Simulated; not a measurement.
# Ru2N3: structure types compared

Which of 2 starting structures gives the lowest energy for Ru2N3? Each is relaxed alike.

Program: an electronic-structure code. Level of theory: DFT PBE, scalar-relativistic, plane waves, PAW. These are calculated values, not measurements.

### 1 The system as given

It takes space group P-3m1 (No. 164, trigonal). The conventional cell has a = 3.245 Å, b = 3.245 Å, c = 5.049 Å, α = 90.00°, β = 90.00°, γ = 120.00°. Around Ru (site symmetry 3m) lie 7 N at 1.95 to 2.25 Å. N (site symmetry -3m) is surrounded by 6 Ru at 2.25 Å. N (site symmetry 3m) has 4 Ru at 1.95 to 2.02 Å as nearest neighbours.

Structure file:

```cif
data_structure
_symmetry_space_group_name_H-M 'P-3m1'
_symmetry_Int_Tables_number 164
_cell_length_a 3.2451
_cell_length_b 3.2451
_cell_length_c 5.0488
_cell_angle_alpha 90.000
_cell_angle_beta 90.000
_cell_angle_gamma 120.000
_cell_volume 46.04
loop_
_atom_site_label
_atom_site_type_symbol
_atom_site_symmetry_multiplicity
_atom_site_Wyckoff_symbol
_atom_site_fract_x
_atom_site_fract_y
_atom_site_fract_z
_atom_site_occupancy
Ru1 Ru 2 d 0.33333 0.66667 0.24500 1
N1 N 1 a 0.00000 0.00000 0.00000 1
N2 N 2 d 0.33333 0.66667 0.64500 1
```

This is candidate A: A-type sesquioxide type (P-3m1, No. 164).

### 2 Probe: one point at the start (candidate A)

input.yaml

```yaml
crystal:
  lattice:
    - [3.2450738341, 0.0, 0.0]
    - [-1.622536917, 2.8103163775, 0.0]
    - [0.0, 0.0, 5.0488077673]
  atoms:
    - { symbol: Ru, position: [0.3333333333, 0.6666666667, 0.245], spin: 1.0 }
    - { symbol: Ru, position: [0.6666666667, 0.3333333333, 0.755], spin: 1.0 }
    - { symbol: "N", position: [0.0, 0.0, 0.0] }
    - { symbol: "N", position: [0.3333333333, 0.6666666667, 0.645] }
    - { symbol: "N", position: [0.6666666667, 0.3333333333, 0.355] }
basis:
  ecutwfc: 420
kpoints:
  mp_grid: { grid: [6, 6, 4] }
hamiltonian:
  xc: pbe
scf:
  occupations: { method: gaussian, width: 0.1 }
  lower_state_search: "off"
output:
  forces: true
  stress: true
  eigenvalues: true
  populations: true
magnetization:
  spin_polarized: true
```

Run with:

```sh
dft run input.yaml --threads 1 --pin off --max-ram 2560MiB --backend cpu --events-out ev --progress --plain --runs-dir out
```

Log, shortened:

```text
[...]
SCF converged after 19 iterations
Magnetization: -0.0000 μB (23.5000 up, 23.5000 down)
Absolute magnetization: 0.0000 μB (∫|ρ↑−ρ↓|, with the PAW one-centre terms)
Spin contamination: 0.0000 ħ² per cell (⟨S²⟩ above its minimum at these occupations)
Per-site moments (μB) at R_I (Å): [(1.1544556954217989e-7, 0.8060763632030883), (1.154455694893401e-7, 0.8060763632030883), (-6.422025623030613e-7, 0.9260816012817882), (-1.0701334224831777e-6, 0.8060763632030883), (-1.0701334226629558e-6, 0.8060763632030883)]
Free energy (F): -12904.617018 eV
[...]
E sigma→0 (E₀):  -12904.604252 eV
Entropy (-TS):   -0.025533 eV (-5.107 meV/atom)
Fermi energy:    18.806000 eV
[...]
  atom   2  Ru     0.00000000    -0.00000000     1.16574354
  atom   3  N     -0.00000000    -0.00000000     0.00000000
  atom   4  N     -0.00000000    -0.00000000    -1.35116061
  atom   5  N      0.00000000     0.00000000     1.35116061
[...]
--- Stress (GPa, compression-positive) ---
       19.743048       0.000000       0.000000
        0.000000      19.743048      -0.000000
        0.000000      -0.000000      24.526900
  P = ⅓ Tr σ = 21.3377 GPa (213.377 kbar)
--- Band table (eV; the first three rows and the last of 48) ---
[...]
--- Löwdin populations: 5 sites ---
  site symbol       q [e]    m [muB]
     0     Ru     15.0578     0.0000
     1     Ru     15.0578     0.0000
     2      N      5.8444    -0.0000
     3      N      5.4394    -0.0000
     4      N      5.4394    -0.0000
  spilling = 0.003429 (of n_electrons = 47.000000)
```

Wall time 7.8 s (1 thread of Intel Xeon Platinum 8375C at 2.90GHz (Ice Lake), shared host); peak memory 0.39 GiB.

Site by site:

```tsv
atom	Löwdin electrons
Ru1	15.06
Ru2	15.06
N3	5.84
N4	5.44
N5	5.44
```

The Löwdin counts miss 0.16 of the 47 electrons, which the atomic orbitals do not span, so they are no charges.

From the probe: pressure 21.3 GPa, largest force 1.35 eV/Å, gap on this mesh none (metal). With stress or forces this large, a rough relaxation on a coarse mesh goes ahead of the careful one.

[end of part 1 of 4]
